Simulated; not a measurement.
# BePd3: a trial structure relaxed, part 3 of 4

Aim: relax BePd3 from this start, A15 type (Pm-3n, No. 223), and see where it ends.

DFT PBE, scalar-relativistic, plane waves, PAW. The steps go on from the part before.

### Step 4. Full relaxation

Input file input.yaml:

```yaml
crystal:
  lattice:
    - [4.8607951585, 0.0, 0.0]
    - [0.0, 4.8607951585, 0.0]
    - [0.0, 0.0, 4.8607951585]
  atoms:
    - { symbol: Be, position: [0.0, 0.0, 0.0] }
    - { symbol: Be, position: [0.5, 0.5, 0.5] }
    - { symbol: Pd, position: [0.0, 0.5, 0.25] }
    - { symbol: Pd, position: [0.0, 0.5, 0.75] }
    - { symbol: Pd, position: [0.25, 0.0, 0.5] }
    - { symbol: Pd, position: [0.75, 0.0, 0.5] }
    - { symbol: Pd, position: [0.5, 0.75, 0.0] }
    - { symbol: Pd, position: [0.5, 0.25, 0.0] }
basis:
  ecutwfc: 420
kpoints:
  mp_grid: { grid: [8, 8, 8] }
hamiltonian:
  xc: pbe
scf:
  occupations: { method: gaussian, width: 0.1 }
output:
  forces: true
  stress: true
  eigenvalues: true
relax:
  adjacent_minimum: "off"
  f_tol: 0.01
  max_steps: 80
  cell: { stress_tol: 0.05 }
```

Run with:

```
$ dft run input.yaml --threads 1 --pin off --max-ram 2560MiB --backend cpu --events-out ev --progress --plain --runs-dir out
```

Standard output (excerpt; [...] marks lines left out):

```text
Warning: RAYON_NUM_THREADS=1 ignored (pool sized by the plan → 1); use --threads N
[...]
Pseudopotentials: kind: paw
Pseudopotential: Be, paw, valence charge 2, recommended cutoff 420 eV (normal), Be.paw
Pseudopotential: Pd, paw, valence charge 18, recommended cutoff 420 eV (normal), Pd.paw
Functional definition: PBE
[...]
Crystal: 8 atoms, lattice volume = 114.848 Å³
[...]
  cell:  # Å, volume = 114.8476 Å³
    - [4.8607951585, 0.0, 0.0]
    - [0.0, 4.8607951585, 0.0]
    - [0.0, 0.0, 4.8607951585]
  atoms:
    - { symbol: Be, position: [0.0, 0.0, 0.0] }
    - { symbol: Be, position: [0.5, 0.5, 0.5] }
    - { symbol: Pd, position: [0.0, 0.5, 0.25] }
    - { symbol: Pd, position: [0.0, 0.5, 0.75] }
    - { symbol: Pd, position: [0.25, 0.0, 0.5] }
    - { symbol: Pd, position: [0.75, 0.0, 0.5] }
    - { symbol: Pd, position: [0.5, 0.75, 0.0] }
    - { symbol: Pd, position: [0.5, 0.25, 0.0] }
```

Wall time 33 s (1 thread of Arm Neoverse V2, shared host); peak memory 0.48 GiB.

Relaxation path:

| step | energy from step 1 (eV/cell) | largest force component (eV/Å) | pressure (GPa) | volume (Å³) |
| --- | --- | --- | --- | --- |
| 1 | 0.0000 | 0.0000 | 0.04 | 114.85 |
| 2 | 0.0000 | 0.0000 | 0.04 | 114.85 |

Step 1 is the start. Step 2 repeats the geometry before it on a plane-wave basis chosen anew for that cell, so its energy need not be comparable with the rows above.

|  | before | after | change |
| --- | --- | --- | --- |
| a (Å) | 4.861 | 4.861 | 0.0 % |
| b (Å) | 4.861 | 4.861 | 0.0 % |
| c (Å) | 4.861 | 4.861 | 0.0 % |
| volume (Å³/atom) | 14.36 | 14.36 | 0.0 % |
| shortest distance (Å) | 2.430 | 2.430 | 0.0 % |
| space group (0.01 Å) | Pm-3n | Pm-3n | same |

The run keeps the 48 symmetry operations of the start, so it could not have lowered the symmetry.

### Step 5. Changing settings: mp_grid.shift [0.5, 0.5, 0.5], chi_scale 0.0

Changes to input.yaml since step 4:

```diff
@@ -17,3 +17,3 @@
 kpoints:
-  mp_grid: { grid: [8, 8, 8] }
+  mp_grid: { grid: [8, 8, 8], shift: [0.5, 0.5, 0.5] }
 hamiltonian:
@@ -22,10 +22,6 @@
   occupations: { method: gaussian, width: 0.1 }
+  initial_density: { chi_scale: 0.0 }
 output:
   forces: true
+  eigenvalues: true
   stress: true
-  eigenvalues: true
-relax:
-  adjacent_minimum: "off"
-  f_tol: 0.01
-  max_steps: 80
-  cell: { stress_tol: 0.05 }
```

Run with:

```
$ dft run input.yaml --threads 1 --pin off --max-ram 2560MiB --backend cpu --events-out ev --progress --plain --runs-dir out
```

Standard output (excerpt; [...] marks lines left out):

```text
Warning: RAYON_NUM_THREADS=1 ignored (pool sized by the plan → 1); use --threads N
[...]
Pseudopotentials: kind: paw
Pseudopotential: Be, paw, valence charge 2, recommended cutoff 420 eV (normal), Be.paw
Pseudopotential: Pd, paw, valence charge 18, recommended cutoff 420 eV (normal), Pd.paw
Functional definition: PBE
[...]
Crystal: 8 atoms, lattice volume = 114.848 Å³
[...]
  atom   5  Pd    -0.00000000     0.00000000     0.00000000
  atom   6  Pd    -0.00000000    -0.00000000     0.00000000
  atom   7  Pd    -0.00000000     0.00000000    -0.00000000
  atom   8  Pd     0.00000000    -0.00000000     0.00000000
[...]
--- Stress (GPa, compression-positive) ---
        0.030341       0.000000       0.000000
       -0.000000       0.030341       0.000000
        0.000000       0.000000       0.030341
  P = ⅓ Tr σ = 0.0303 GPa (0.303 kbar)
--- Band table (eV; the first three rows and the last of 20) ---
[...]
```

Wall time 8.7 s (1 thread of Arm Neoverse V2, shared host); peak memory 0.39 GiB.

```
    run     ending  energy change  pressure (GPa)  gap (eV)  force (eV/Å)  cycles   time
 step 4  converged              0             0.0      0.00          0.00       -   33 s
variant  converged  -5.1 meV/atom             0.0      0.00          0.00       8  8.7 s
```

Changing the k-point mesh and start moves the energy by -5.1 meV/atom. The energy is not variational in the mesh, so the sign tells nothing. Of the settings changed, the mesh is the one that moves energies this far.

### Step 6. Stability test: the unmoved cell on a coarse mesh

Changes to input.yaml since step 4:

```diff
@@ -17,3 +17,3 @@
 kpoints:
-  mp_grid: { grid: [8, 8, 8] }
+  mp_grid: { grid: [6, 6, 6] }
 hamiltonian:
@@ -26,6 +26 @@
   eigenvalues: true
-relax:
-  adjacent_minimum: "off"
-  f_tol: 0.01
-  max_steps: 80
-  cell: { stress_tol: 0.05 }
```

Run with:

```
$ dft run input.yaml --threads 1 --pin off --max-ram 2560MiB --backend cpu --events-out ev --progress --plain --runs-dir out
```

Standard output (excerpt; [...] marks lines left out):

```text
Warning: RAYON_NUM_THREADS=1 ignored (pool sized by the plan → 1); use --threads N
[...]
Pseudopotentials: kind: paw
Pseudopotential: Be, paw, valence charge 2, recommended cutoff 420 eV (normal), Be.paw
Pseudopotential: Pd, paw, valence charge 18, recommended cutoff 420 eV (normal), Pd.paw
Functional definition: PBE
[...]
Crystal: 8 atoms, lattice volume = 114.848 Å³
[...]
  atom   5  Pd    -0.00000000     0.00000000     0.00000000
  atom   6  Pd    -0.00000000    -0.00000000     0.00000000
  atom   7  Pd    -0.00000000     0.00000000     0.00000000
  atom   8  Pd     0.00000000    -0.00000000     0.00000000
[...]
--- Stress (GPa, compression-positive) ---
        0.084832       0.000000       0.000000
       -0.000000       0.084832       0.000000
        0.000000       0.000000       0.084832
  P = ⅓ Tr σ = 0.0848 GPa (0.848 kbar)
--- Band table (eV; the first three rows and the last of 20) ---
[...]
```

Run time: 7.7 s. Hardware: 1 thread of Arm Neoverse V2, shared host; peak memory 0.41 GiB.

(Continued in part 4 of 4.)
